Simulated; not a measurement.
# SnO: the cost of one run

Program: an electronic-structure code. Level of theory: DFT PBE+D3(BJ), scalar-relativistic, plane waves, PAW. These are calculated values, not measurements.

7 further runs of the same task are left out: 7 set aside as unsound or not needed. Runs told in other sessions of the task aren't counted.

### Step 1. Starting point

The structure is orthorhombic, space group Pma2 (No. 28). Conventional cell: a = 3.376 Å, b = 22.827 Å, c = 3.940 Å, α = 90.00°, β = 90.00°, γ = 90.00°. Sn (site symmetry m) is surrounded by 3 O at 2.15 to 2.17 Å. O (site symmetry m) has 3 Sn at 2.15 to 2.17 Å in its first shell of neighbours.

As a file:

```cif
data_structure
_symmetry_space_group_name_H-M 'Pma2'
_symmetry_Int_Tables_number 28
_cell_length_a 3.3763
_cell_length_b 22.8268
_cell_length_c 3.9397
_cell_angle_alpha 90.000
_cell_angle_beta 90.000
_cell_angle_gamma 90.000
_cell_volume 303.63
loop_
_atom_site_label
_atom_site_type_symbol
_atom_site_symmetry_multiplicity
_atom_site_Wyckoff_symbol
_atom_site_fract_x
_atom_site_fract_y
_atom_site_fract_z
_atom_site_occupancy
Sn1 Sn 2 c 0.75000 0.91224 0.87105 1
Sn2 Sn 2 c 0.25000 0.79563 0.37105 1
O1 O 2 c 0.25000 0.88327 0.56895 1
O2 O 2 c 0.75000 0.82462 0.06895 1
```

This is the geometry of the first run shown, built on a cell relaxed beforehand with the same method.

### Step 2. The scan

Atoms count from 1 in the order of the input.

The upper layer of a bilayer is slid over the lower one; relaxed at each slide: the heights of all atoms; the origin of the map has Sn6 above Sn1.

First coordinate, slide of the upper layer along the first cell vector, from Sn6 above Sn1: 8 values from 0.000 to 0.875, periodic. Second coordinate, slide of the upper layer along the second cell vector, from Sn6 above Sn1: 8 values from 0.000 to 0.875, periodic.

Relaxed at each point: the heights of all atoms. Points are written as (first, second).

The two vectors of the plane (Å): (3.940, 0.000, 0.000); (0.000, 3.376, 0.000).

### Step 3. Grid point (0/8, 4/8) of the map's two axes

input.yaml

```yaml
crystal:
  lattice:
    - [3.9397257363, 0.0, 0.0]
    - [0.0, 3.3762903393, 0.0]
    - [0.0, 0.0, 22.826812096]
  atoms:
    - { symbol: Sn, position: [0.1289479772, 0.25, 0.3137503461] }
    - { symbol: Sn, position: [0.6289479772, 0.75, 0.1971365945] }
    - { symbol: O, position: [0.4310520228, 0.75, 0.2847792509] }
    - { symbol: O, position: [-0.0689479772, 0.25, 0.2261222252] }
    - { symbol: Sn, position: [-0.3710520228, 0.25, 0.6058699295] }
    - { symbol: Sn, position: [0.1289479772, 0.75, 0.4892623517] }
    - { symbol: O, position: [-0.0689479772, 0.75, 0.5768799317] }
    - { symbol: O, position: [-0.5689479772, 0.25, 0.5182460724] }
basis:
  ecutwfc: 420
kpoints:
  mp_grid: { grid: [7, 8, 1] }
hamiltonian:
  xc: pbe
  pseudopotentials: { kind: paw, paw: { folder: soft_1 } }
  dispersion: d3bj
scf:
  occupations: { method: gaussian, width: 0.05 }
output:
  forces: true
  eigenvalues: true
relax:
  adjacent_minimum: "off"
  f_tol: 0.003
  max_steps: 20
  constraints: [{ site: 1 }, { sites: [0, 2, 3, 4, 5, 6, 7], fix: xy }]
efield:
  axis: 3
  dipole_correction: true
  ramp_width: 0.04
```

Command:

```
dft run input.yaml --threads 2 --pin off --max-ram 6144MiB --backend cpu --events-out ev --progress --plain --runs-dir out
```

**Question.** How long does this run take on 2 threads of Intel Xeon 6975P-C (Granite Rapids), shared host, and how much memory does it need?

About 47 s, with a peak of 0.67 GiB.
